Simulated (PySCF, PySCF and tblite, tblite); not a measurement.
# 1,2‐dimethoxybenzene (C8H10O2): conformers and averaged spectra

Aim: find the conformers of 1,2‐dimethoxybenzene (C8H10O2) (`COc1ccccc1OC`), weigh them, and average their properties.

Computed with tblite 0.8.0 (tight binding) and PySCF 2.14.0 (DFT, with response routines of our own); each step states its level. Atoms count from 0 throughout.

## Step 1: The molecule as given

20 atoms, charge 0, multiplicity 1; geometry from: MMFF94s geometry.

Bonds of the start (Å): C0–H10 1.09, C0–H11 1.09, C0–H12 1.11, C0–O1 1.42, C2–C3 1.39, C2–C7 1.40, C3–C4 1.40, C3–H13 1.08, C4–C5 1.39, C4–H14 1.09, C5–C6 1.39, C5–H15 1.09, C6–C7 1.40, C6–H16 1.08, C7–O8 1.38, C9–H17 1.09, C9–H18 1.09, C9–H19 1.08, O1–C2 1.39, O8–C9 1.42.

## Step 2: GFN2-xTB relaxation, conformer 1

What the job is given:

```
{"job": {"xc": "GFN2-xTB", "basis": "xTB", "kind": "relax"}, "charge": 0, "multiplicity": 1}
C     -0.543400     3.035600    -0.070200
O     -0.949600     1.678500    -0.090100
C      0.048900     0.723500     0.067400
C      1.399200     1.025500     0.212300
C      2.330100    -0.014600     0.368500
C      1.905800    -1.339600     0.343100
C      0.557400    -1.638800     0.186300
C     -0.380300    -0.612600     0.052800
O     -1.730700    -0.824200    -0.108000
C     -2.204900    -2.163500    -0.125100
H      0.115900     3.261900    -0.906500
H     -0.101800     3.308500     0.890600
H     -1.458100     3.648100    -0.184500
H      1.772300     2.037200     0.235300
H      3.382500     0.230300     0.484300
H      2.634200    -2.139400     0.467300
H      0.271000    -2.684500     0.186600
H     -1.994700    -2.672800     0.819700
H     -1.777100    -2.712100    -0.968100
H     -3.281700    -2.136200    -0.255300
```

The run is started by

```sh
> OMP_NUM_THREADS=1 python ens_run.py task.json out
```

One launch serves the whole session.

The log of the run:

```text
step      E/eV     max force
  0    -825.52858    0.977
  1    -825.56679    0.327
  2    -825.57760    0.262
  3    -825.59040    0.213
  4    -825.59554    0.167
  5    -825.59906    0.128
  6    -825.60147    0.107
  7    -825.60274    0.070
  8    -825.60323    0.044
  9    -825.60354    0.043
 10    -825.60385    0.051
 11    -825.60413    0.052
 12    -825.60433    0.044
 13    -825.60450    0.029
 14    -825.60450    0.029
 15    -825.60459    0.023
 16    -825.60486    0.025
 17    -825.60494    0.025
 18    -825.60509    0.027
 19    -825.60522    0.026
 20    -825.60537    0.036
 21    -825.60551    0.035
 22    -825.60569    0.034
 23    -825.60589    0.031
 24    -825.60608    0.028
 25    -825.60622    0.025
 26    -825.60631    0.021
 27    -825.60639    0.019
 28    -825.60647    0.021
 29    -825.60652    0.015
 30    -825.60654    0.008
 31    -825.60656    0.011
 32    -825.60657    0.010
 33    -825.60658    0.008
 34    -825.60659    0.006
 35    -825.60660    0.007
 36    -825.60661    0.010
 37    -825.60662    0.008
 38    -825.60662    0.003
```

Relaxing gained 0.078 eV and moved the atoms by 0.04 Å on average (rms).

GFN2-xTB relaxation, conformer 2:

What the job is given:

```
{"job": {"xc": "GFN2-xTB", "basis": "xTB", "kind": "relax"}, "charge": 0, "multiplicity": 1}
C     -1.106800    -2.458000    -0.211800
O     -1.422000    -1.318300    -1.029500
C     -0.924300    -0.129100    -0.550600
C     -1.819300     0.953500    -0.736000
C     -1.470800     2.227700    -0.306700
C     -0.229900     2.449200     0.262100
C      0.677200     1.394500     0.413300
C      0.347500     0.100800     0.002100
O      1.197900    -0.977100     0.077600
C      2.527600    -0.728100     0.488400
H     -0.183300    -2.920500    -0.539700
H     -1.916700    -3.192800    -0.359600
H     -1.092600    -2.213900     0.868100
H     -2.786400     0.769800    -1.184200
H     -2.171000     3.060500    -0.442600
H      0.049500     3.450300     0.603600
H      1.640400     1.619000     0.867000
H      3.024300    -0.017700    -0.182700
H      3.078700    -1.669200     0.426500
H      2.574900    -0.390000     1.531600
```

The log of the run:

```text
step      E/eV     max force
  0    -825.42687    1.642
  1    -825.48894    0.532
  2    -825.51067    0.296
  3    -825.52261    0.205
  4    -825.52776    0.189
  5    -825.53247    0.162
  6    -825.53501    0.120
  7    -825.53675    0.085
  8    -825.53769    0.063
  9    -825.53831    0.061
 10    -825.53883    0.057
 11    -825.53937    0.064
 12    -825.53989    0.062
 13    -825.54038    0.048
 14    -825.54092    0.060
 15    -825.54161    0.071
 16    -825.54248    0.071
 17    -825.54350    0.095
 18    -825.54458    0.083
 19    -825.54559    0.077
 20    -825.54641    0.078
 21    -825.54706    0.058
 22    -825.54767    0.066
 23    -825.54843    0.084
 24    -825.54947    0.096
 25    -825.55076    0.107
 26    -825.55203    0.078
 27    -825.55290    0.051
 28    -825.55331    0.048
 29    -825.55354    0.038
 30    -825.55354    0.038
 31    -825.55363    0.027
 32    -825.55385    0.038
 33    -825.55397    0.044
 34    -825.55427    0.053
 35    -825.55451    0.044
 36    -825.55475    0.041
 37    -825.55501    0.048
 38    -825.55538    0.054
 39    -825.55577    0.051
 40    -825.55610    0.058
 41    -825.55635    0.049
 42    -825.55657    0.050
 43    -825.55679    0.041
 44    -825.55698    0.036
 45    -825.55715    0.027
 46    -825.55731    0.034
 47    -825.55747    0.034
 48    -825.55761    0.029
 49    -825.55772    0.027
 50    -825.55782    0.030
 51    -825.55793    0.033
 52    -825.55807    0.031
 53    -825.55823    0.030
 54    -825.55842    0.036
 55    -825.55865    0.048
 56    -825.55892    0.055
 57    -825.55929    0.052
 58    -825.55978    0.060
 59    -825.56040    0.086
 60    -825.56108    0.084
 61    -825.56172    0.073
 62    -825.56224    0.050
 63    -825.56274    0.046
 64    -825.56319    0.038
 65    -825.56350    0.043
 66    -825.56373    0.034
 67    -825.56392    0.052
 68    -825.56422    0.041
 69    -825.56455    0.049
 70    -825.56494    0.045
 71    -825.56517    0.034
 72    -825.56550    0.033
 73    -825.56572    0.034
 74    -825.56591    0.031
 75    -825.56609    0.037
 76    -825.56627    0.034
 77    -825.56640    0.026
 78    -825.56648    0.022
 79    -825.56653    0.047
 80    -825.56662    0.021
 81    -825.56671    0.014
 82    -825.56676    0.015
 83    -825.56680    0.013
 84    -825.56683    0.014
 85    -825.56689    0.014
 86    -825.56692    0.012
 87    -825.56696    0.013
 88    -825.56699    0.012
 89    -825.56704    0.017
 90    -825.56708    0.018
 91    -825.56713    0.018
 92    -825.56718    0.020
 93    -825.56725    0.019
 94    -825.56733    0.018
 95    -825.56740    0.017
 96    -825.56746    0.019
 97    -825.56751    0.019
 98    -825.56755    0.016
 99    -825.56759    0.014
100    -825.56762    0.011
101    -825.56764    0.013
102    -825.56766    0.008
103    -825.56767    0.007
104    -825.56768    0.008
105    -825.56769    0.007
106    -825.56770    0.007
107    -825.56771    0.007
108    -825.56771    0.006
109    -825.56773    0.007
110    -825.56774    0.007
111    -825.56776    0.007
112    -825.56777    0.007
113    -825.56779    0.007
114    -825.56780    0.008
115    -825.56781    0.007
116    -825.56782    0.005
117    -825.56783    0.005
118    -825.56783    0.007
119    -825.56784    0.006
120    -825.56785    0.005
121    -825.56785    0.007
122    -825.56786    0.009
123    -825.56788    0.010
124    -825.56789    0.009
125    -825.56791    0.009
126    -825.56792    0.010
127    -825.56794    0.009
128    -825.56796    0.010
129    -825.56797    0.010
130    -825.56798    0.010
131    -825.56799    0.009
132    -825.56801    0.010
133    -825.56802    0.009
134    -825.56803    0.008
135    -825.56804    0.007
136    -825.56805    0.006
137    -825.56806    0.006
138    -825.56807    0.005
139    -825.56807    0.006
140    -825.56808    0.004
141    -825.56808    0.005
142    -825.56808    0.004
```

The energy fell by 0.141 eV, and the atoms moved 0.34 Å (root mean square).

## Step 3: DFT optimisation, start 1: PBE0-D3(BJ)/def2-SVP

What the job is given:

```
{"job": {"kind": "geom", "xc": "PBE0", "basis": "def2-SVP", "d3": "d3bj", "grid": 1, "maxiter": 40}, "charge": 0, "multiplicity": 1}
C     -0.571251     3.008910    -0.070157
O     -0.926595     1.650208    -0.078590
C      0.061737     0.722316     0.066680
C      1.253589     0.924128     0.739776
C      2.195057    -0.093648     0.828354
C      1.947832    -1.315857     0.244839
C      0.756275    -1.534994    -0.435121
C     -0.191792    -0.531991    -0.533174
O     -1.389608    -0.641324    -1.175285
C     -1.983119    -1.910971    -1.265440
H      0.105867     3.255459    -0.895259
H     -0.106961     3.299917     0.878410
H     -1.503938     3.556797    -0.195780
H      1.464767     1.874531     1.203471
H      3.118734     0.083592     1.357779
H      2.674537    -2.111283     0.310095
H      0.580271    -2.498697    -0.885880
H     -2.204059    -2.325870    -0.275928
H     -1.352319    -2.614332    -1.819941
H     -2.915468    -1.761265    -1.807761
```

The log of the run:

```text
step      E/eV     max force
  0    -12529.09071   0.8913
  1    -12529.16393   0.3458
  2    -12529.19213   0.5533
  3    -12529.13594   0.9541
  4    -12529.21209   0.2136
  5    -12529.22965   0.1660
  6    -12529.24377   0.4242
  7    -12529.24905   0.2622
  8    -12529.23993   0.4906
  9    -12529.25582   0.3849
 10    -12529.25875   0.2018
 11    -12529.26133   0.1377
 12    -12529.26117   0.1010
 13    -12529.26203   0.1013
 14    -12529.26226   0.0500
 15    -12529.26271   0.0239
```

Wall time 5 min (1 thread of Arm Neoverse V1, shared host); peak memory 0.82 GiB.

Relaxing gained 0.172 eV and moved the atoms by 0.29 Å on average (rms).

## Step 4: DFT optimisation, start 2: PBE0-D3(BJ)/def2-SVP

What the job is given:

```
{"job": {"kind": "geom", "xc": "PBE0", "basis": "def2-SVP", "d3": "d3bj", "grid": 1, "maxiter": 40}, "charge": 0, "multiplicity": 1}
C     -0.989583    -2.522794    -0.393708
O     -1.670830    -1.299366    -0.547674
C     -1.059501    -0.101678    -0.318606
C     -1.933293     0.901761     0.092236
C     -1.495047     2.180854     0.371727
C     -0.153119     2.478737     0.242733
C      0.733033     1.496361    -0.164605
C      0.307805     0.204805    -0.451290
O      1.166050    -0.790471    -0.859987
C      2.505999    -0.741116    -0.442937
H     -0.145134    -2.606428    -1.081021
H     -1.728410    -3.288244    -0.632496
H     -0.636762    -2.665680     0.629693
H     -2.974721     0.636907     0.184633
H     -2.198923     2.935135     0.687341
H      0.215317     3.470328     0.456485
H      1.776716     1.750130    -0.259379
H      3.013443     0.156640    -0.811538
H      2.976352    -1.622102    -0.878330
H      2.593309    -0.788412     0.647664
```

The log of the run:

```text
step      E/eV     max force
  0    -12529.05443   0.9807
  1    -12529.14013   0.3382
  2    -12529.15323   0.5546
  3    -12529.13733   0.4746
  4    -12529.16423   0.1913
  5    -12529.17000   0.3229
  6    -12529.17856   0.2597
  7    -12529.18059   0.3248
  8    -12529.18819   0.0691
  9    -12529.17603   0.6655
 10    -12529.19096   0.1132
 11    -12529.19284   0.1274
 12    -12529.19358   0.1118
 13    -12529.19433   0.0694
 14    -12529.19482   0.1043
 15    -12529.19558   0.0908
 16    -12529.19586   0.1302
 17    -12529.19652   0.0595
 18    -12529.19700   0.0312
 19    -12529.19492   0.3196
 20    -12529.19741   0.0953
 21    -12529.19823   0.0822
 22    -12529.19806   0.2238
 23    -12529.19909   0.0493
 24    -12529.19952   0.0591
 25    -12529.20004   0.1875
 26    -12529.20080   0.0218
```

It took 8.5 min on 1 thread of Arm Neoverse V1, shared host; peak memory 0.82 GiB.

Gain 0.146 eV; displacement 0.37 Å root mean square.

## Step 5: DFT optimisation, start 3: PBE0-D3(BJ)/def2-SVP

What the job is given:

```
{"job": {"kind": "geom", "xc": "PBE0", "basis": "def2-SVP", "d3": "d3bj", "grid": 1, "maxiter": 40}, "charge": 0, "multiplicity": 1}
C     -0.303472    -2.301522    -0.855115
O      0.744488    -1.527224    -0.267715
C      0.456676    -0.192392    -0.383904
C      1.113058     0.516156    -1.392809
C      0.839365     1.870652    -1.584548
C     -0.086403     2.516689    -0.765387
C     -0.722780     1.813779     0.259742
C     -0.430609     0.465480     0.475588
O     -1.094190    -0.130001     1.515587
C     -0.217087    -0.806044     2.416202
H     -0.005584    -3.353358    -0.809688
H     -0.449714    -2.036818    -1.908462
H     -1.241906    -2.193374    -0.301424
H      1.825706     0.008347    -2.036485
H      1.342435     2.419741    -2.376259
H     -0.308508     3.569544    -0.919353
H     -1.436088     2.321328     0.903565
H      0.757756    -0.312810     2.506661
H     -0.096048    -1.851529     2.119230
H     -0.687096    -0.796645     3.404574
```

The log of the run:

```text
step      E/eV     max force
  0    -12529.02354   1.1221
  1    -12529.11314   0.5220
  2    -12529.12985   0.3137
  3    -12529.13291   0.3591
  4    -12529.13454   0.0876
  5    -12529.13646   0.2759
  6    -12529.13849   0.1550
  7    -12529.13936   0.0952
  8    -12529.14088   0.1332
  9    -12529.14319   0.3422
 10    -12529.14441   0.1806
 11    -12529.14723   0.0905
 12    -12529.14838   0.2516
 13    -12529.14999   0.0849
 14    -12529.15197   0.0933
 15    -12529.15364   0.2850
 16    -12529.15525   0.1561
 17    -12529.15680   0.0805
 18    -12529.15535   0.2838
 19    -12529.15791   0.0336
 20    -12529.15806   0.1687
 21    -12529.15896   0.0533
 22    -12529.15929   0.0287
 23    -12529.15957   0.0565
 24    -12529.15961   0.0331
 25    -12529.15965   0.0184
```

Wall time 8.4 min (1 thread of Arm Neoverse V1, shared host); peak memory 0.86 GiB.

Gain 0.136 eV; displacement 0.30 Å root mean square.

## Step 6: DFT optimisation, start 4: PBE0-D3(BJ)/def2-SVP

What the job is given:

```
{"job": {"kind": "geom", "xc": "PBE0", "basis": "def2-SVP", "d3": "d3bj", "grid": 1, "maxiter": 40}, "charge": 0, "multiplicity": 1}
C     -1.114970    -2.454928    -0.209126
O     -1.416678    -1.322609    -1.017961
C     -0.933069    -0.125244    -0.552162
C     -1.818039     0.946239    -0.725668
C     -1.469225     2.229615    -0.312357
C     -0.224355     2.450104     0.266537
C      0.676952     1.391544     0.418796
C      0.341733     0.096333    -0.000414
O      1.193392    -0.973694     0.078234
C      2.267739    -0.899153     1.005531
H     -0.179824    -2.918545    -0.536247
H     -1.912498    -3.189450    -0.359583
H     -1.086991    -2.215038     0.859774
H     -2.790112     0.770756    -1.179781
H     -2.167269     3.051993    -0.442815
H      0.052682     3.449391     0.593072
H      1.639812     1.615927     0.865521
H      2.907873    -0.033679     0.804683
H      2.878133    -1.798915     0.881573
H      1.897320    -0.889645     2.035711
```

The log of the run:

```text
step      E/eV     max force
  0    -12529.05647   1.4326
  1    -12529.16265   0.3626
  2    -12529.16890   0.6158
  3    -12529.13243   0.8206
  4    -12529.17913   0.2074
  5    -12529.18435   0.1300
  6    -12529.18801   0.2241
  7    -12529.19025   0.1821
  8    -12529.19286   0.0509
  9    -12529.19335   0.1474
 10    -12529.19404   0.0575
 11    -12529.19410   0.1148
 12    -12529.19459   0.0475
 13    -12529.19471   0.0334
 14    -12529.19504   0.0383
 15    -12529.19563   0.0341
 16    -12529.19628   0.0784
 17    -12529.19697   0.0410
 18    -12529.19722   0.1557
 19    -12529.19822   0.1741
 20    -12529.19936   0.0829
 21    -12529.19944   0.2231
 22    -12529.20026   0.0825
 23    -12529.20071   0.0252
 24    -12529.20076   0.1550
 25    -12529.20130   0.0591
 26    -12529.20169   0.0378
 27    -12529.20090   0.2634
 28    -12529.20249   0.0397
 29    -12529.20305   0.0194
```

It took 9.3 min on 1 thread of Arm Neoverse V1, shared host; peak memory 0.82 GiB.

Relaxing gained 0.147 eV and moved the atoms by 0.35 Å on average (rms).

## Step 7: Shieldings, conformer 1: WP04/pcSseg-1 in chloroform

What the job is given:

```
{"job": {"xc": "WP04", "basis": "pcSseg-1", "solvent": "chloroform", "kind": "nmr", "pop": true}, "charge": 0, "multiplicity": 1}
C     -0.562952     3.037201     0.048496
O     -0.840427     1.722114    -0.331990
C      0.084866     0.774490    -0.084313
C      1.332065     1.006931     0.488699
C      2.226071    -0.049432     0.704019
C      1.870967    -1.340274     0.348424
C      0.618270    -1.588776    -0.226678
C     -0.278594    -0.547746    -0.448997
O     -1.501954    -0.685029    -0.996134
C     -1.935111    -1.967059    -1.345437
H      0.321789     3.442739    -0.473986
H     -0.397913     3.123693     1.137119
H     -1.440074     3.636871    -0.225741
H      1.620561     2.019705     0.772491
H      3.200324     0.155076     1.152986
H      2.560304    -2.170915     0.512805
H      0.347319    -2.608479    -0.501116
H     -1.992469    -2.635648    -0.466504
H     -1.279058    -2.435852    -2.101956
H     -2.940429    -1.853985    -1.771099
```

The log of the run:

```text
coarse grid: 17064 points
cycle   1  E = -471.5711609371  dE =  1.516e+00  |g| = 1.091e+00  |ddm| = 4.352e+00
cycle   2  E = -471.2658252291  dE =  3.053e-01  |g| = 1.683e+00  |ddm| = 2.455e+00
cycle   3  E = -471.7769503641  dE = -5.111e-01  |g| = 2.724e-01  |ddm| = 1.722e+00
cycle   4  E = -471.7918222569  dE = -1.487e-02  |g| = 7.156e-02  |ddm| = 2.631e-01
cycle   5  E = -471.7926905337  dE = -8.683e-04  |g| = 3.966e-02  |ddm| = 8.505e-02
cycle   6  E = -471.7931039846  dE = -4.135e-04  |g| = 8.565e-03  |ddm| = 4.659e-02
cycle   7  E = -471.7931227010  dE = -1.872e-05  |g| = 2.306e-03  |ddm| = 9.411e-03
cycle   8  E = -471.7931239854  dE = -1.284e-06  |g| = 4.263e-04  |ddm| = 1.998e-03
final grid: 165800 points
cycle   9  E = -471.9111113295  dE = -8.235e-05  |g| = 1.276e-02  |ddm| = 7.500e-02
cycle  10  E = -471.9110605781  dE =  5.075e-05  |g| = 2.083e-02  |ddm| = 2.313e-02
cycle  11  E = -471.9111427583  dE = -8.218e-05  |g| = 2.977e-03  |ddm| = 1.687e-02
cycle  12  E = -471.9111448584  dE = -2.100e-06  |g| = 3.911e-04  |ddm| = 3.134e-03
cycle  13  E = -471.9111448741  dE = -1.570e-08  |g| = 2.894e-04  |ddm| = 5.794e-04
cycle  14  E = -471.9111448961  dE = -2.200e-08  |g| = 4.720e-05  |ddm| = 2.644e-04
cycle  15  E = -471.9111448965  dE = -4.579e-10  |g| = 1.702e-05  |ddm| = 5.060e-05
converged SCF energy = -471.9111448965

GIAO shielding tensors (ppm)
atom      isotropic    diamagn.    paramagn.     s11        s22        s33       span
  0 C      116.671     243.791    -127.119     88.798     97.353    163.861     75.063
  1 O      228.280     401.965    -173.684    140.260    245.804    298.776    158.516
  2 C       17.222     256.806    -239.585    -47.751     -1.375    100.791    148.542
  3 C       58.039     259.925    -201.886    -31.161     40.542    164.736    195.897
  4 C       47.295     255.706    -208.411    -59.618     39.856    161.648    221.266
  5 C       47.289     255.686    -208.397    -59.618     39.810    161.675    221.293
  6 C       58.102     259.949    -201.847    -31.084     40.605    164.785    195.869
  7 C       17.248     256.778    -239.530    -47.748     -1.348    100.840    148.588
  8 O      227.993     401.958    -173.965    140.255    245.286    298.436    158.182
  9 C      116.466     243.846    -127.380     88.538     97.204    163.656     75.118
 10 H       27.975      28.531      -0.556     24.351     25.793     33.781      9.430
 11 H       28.063      29.452      -1.389     24.567     25.742     33.880      9.314
 12 H       27.608      27.290       0.318     23.170     26.299     33.355     10.185
 13 H       25.031      33.422      -8.390     20.650     24.700     29.744      9.094
 14 H       24.791      30.340      -5.549     21.289     25.745     27.338      6.049
 15 H       24.794      30.366      -5.572     21.293     25.747     27.343      6.050
 16 H       25.038      33.488      -8.450     20.659     24.706     29.750      9.091
 17 H       28.023      29.422      -1.398     24.541     25.673     33.857      9.316
 18 H       27.951      28.572      -0.620     24.327     25.799     33.728      9.402
 19 H       27.595      27.302       0.294     23.160     26.290     33.336     10.176
```

Wall time 41 s (1 thread of Arm Neoverse V1, shared host); peak memory 1.2 GiB.

This run: HOMO -7.22 eV, LUMO -2.03 eV; dipole 0.46 D.

## Step 8: Single-point energy, conformer 1: B3LYP/def2-SVPD in chloroform

Changed since step 7:

```diff
@@ -1,2 +1,2 @@
-{"job": {"xc": "WP04", "basis": "pcSseg-1", "solvent": "chloroform", "kind": "nmr", "pop": true}, "charge": 0, "multiplicity": 1}
+{"job": {"xc": "B3LYP", "basis": "def2-SVPD", "solvent": "chloroform", "kind": "sp"}, "charge": 0, "multiplicity": 1}
 C     -0.562952     3.037201     0.048496
```

The log of the run:

```text
coarse grid: 17064 points
cycle   1  E = -460.7890675869  dE =  1.552e+00  |g| = 7.101e-01  |ddm| = 1.986e+01
cycle   2  E = -460.6796114652  dE =  1.095e-01  |g| = 1.051e+00  |ddm| = 5.175e+00
cycle   3  E = -460.8884151695  dE = -2.088e-01  |g| = 1.308e-01  |ddm| = 2.368e+00
cycle   4  E = -460.8916168600  dE = -3.202e-03  |g| = 4.645e-02  |ddm| = 5.300e-01
cycle   5  E = -460.8920980961  dE = -4.812e-04  |g| = 1.673e-02  |ddm| = 1.700e-01
cycle   6  E = -460.8921646810  dE = -6.658e-05  |g| = 5.842e-03  |ddm| = 5.792e-02
cycle   7  E = -460.8921738155  dE = -9.134e-06  |g| = 9.090e-04  |ddm| = 2.173e-02
final grid: 165800 points
cycle   8  E = -460.9901074954  dE = -6.936e-05  |g| = 6.160e-03  |ddm| = 4.350e-01
cycle   9  E = -460.9900998927  dE =  7.603e-06  |g| = 8.795e-03  |ddm| = 4.753e-02
cycle  10  E = -460.9901159849  dE = -1.609e-05  |g| = 1.447e-03  |ddm| = 2.102e-02
cycle  11  E = -460.9901164478  dE = -4.630e-07  |g| = 1.862e-04  |ddm| = 3.770e-03
cycle  12  E = -460.9901164527  dE = -4.845e-09  |g| = 1.268e-04  |ddm| = 1.238e-03
cycle  13  E = -460.9901164570  dE = -4.295e-09  |g| = 3.102e-05  |ddm| = 4.275e-04
cycle  14  E = -460.9901164572  dE = -2.340e-10  |g| = 5.726e-06  |ddm| = 1.191e-04
converged SCF energy = -460.9901164572
```

Run time: 30 s. Hardware: 1 thread of Arm Neoverse V1, shared host; peak memory 1.1 GiB.

Key values: HOMO -5.86 eV, LUMO -0.18 eV; dipole 0.28 D.

(Continued in part 2 of 3.)
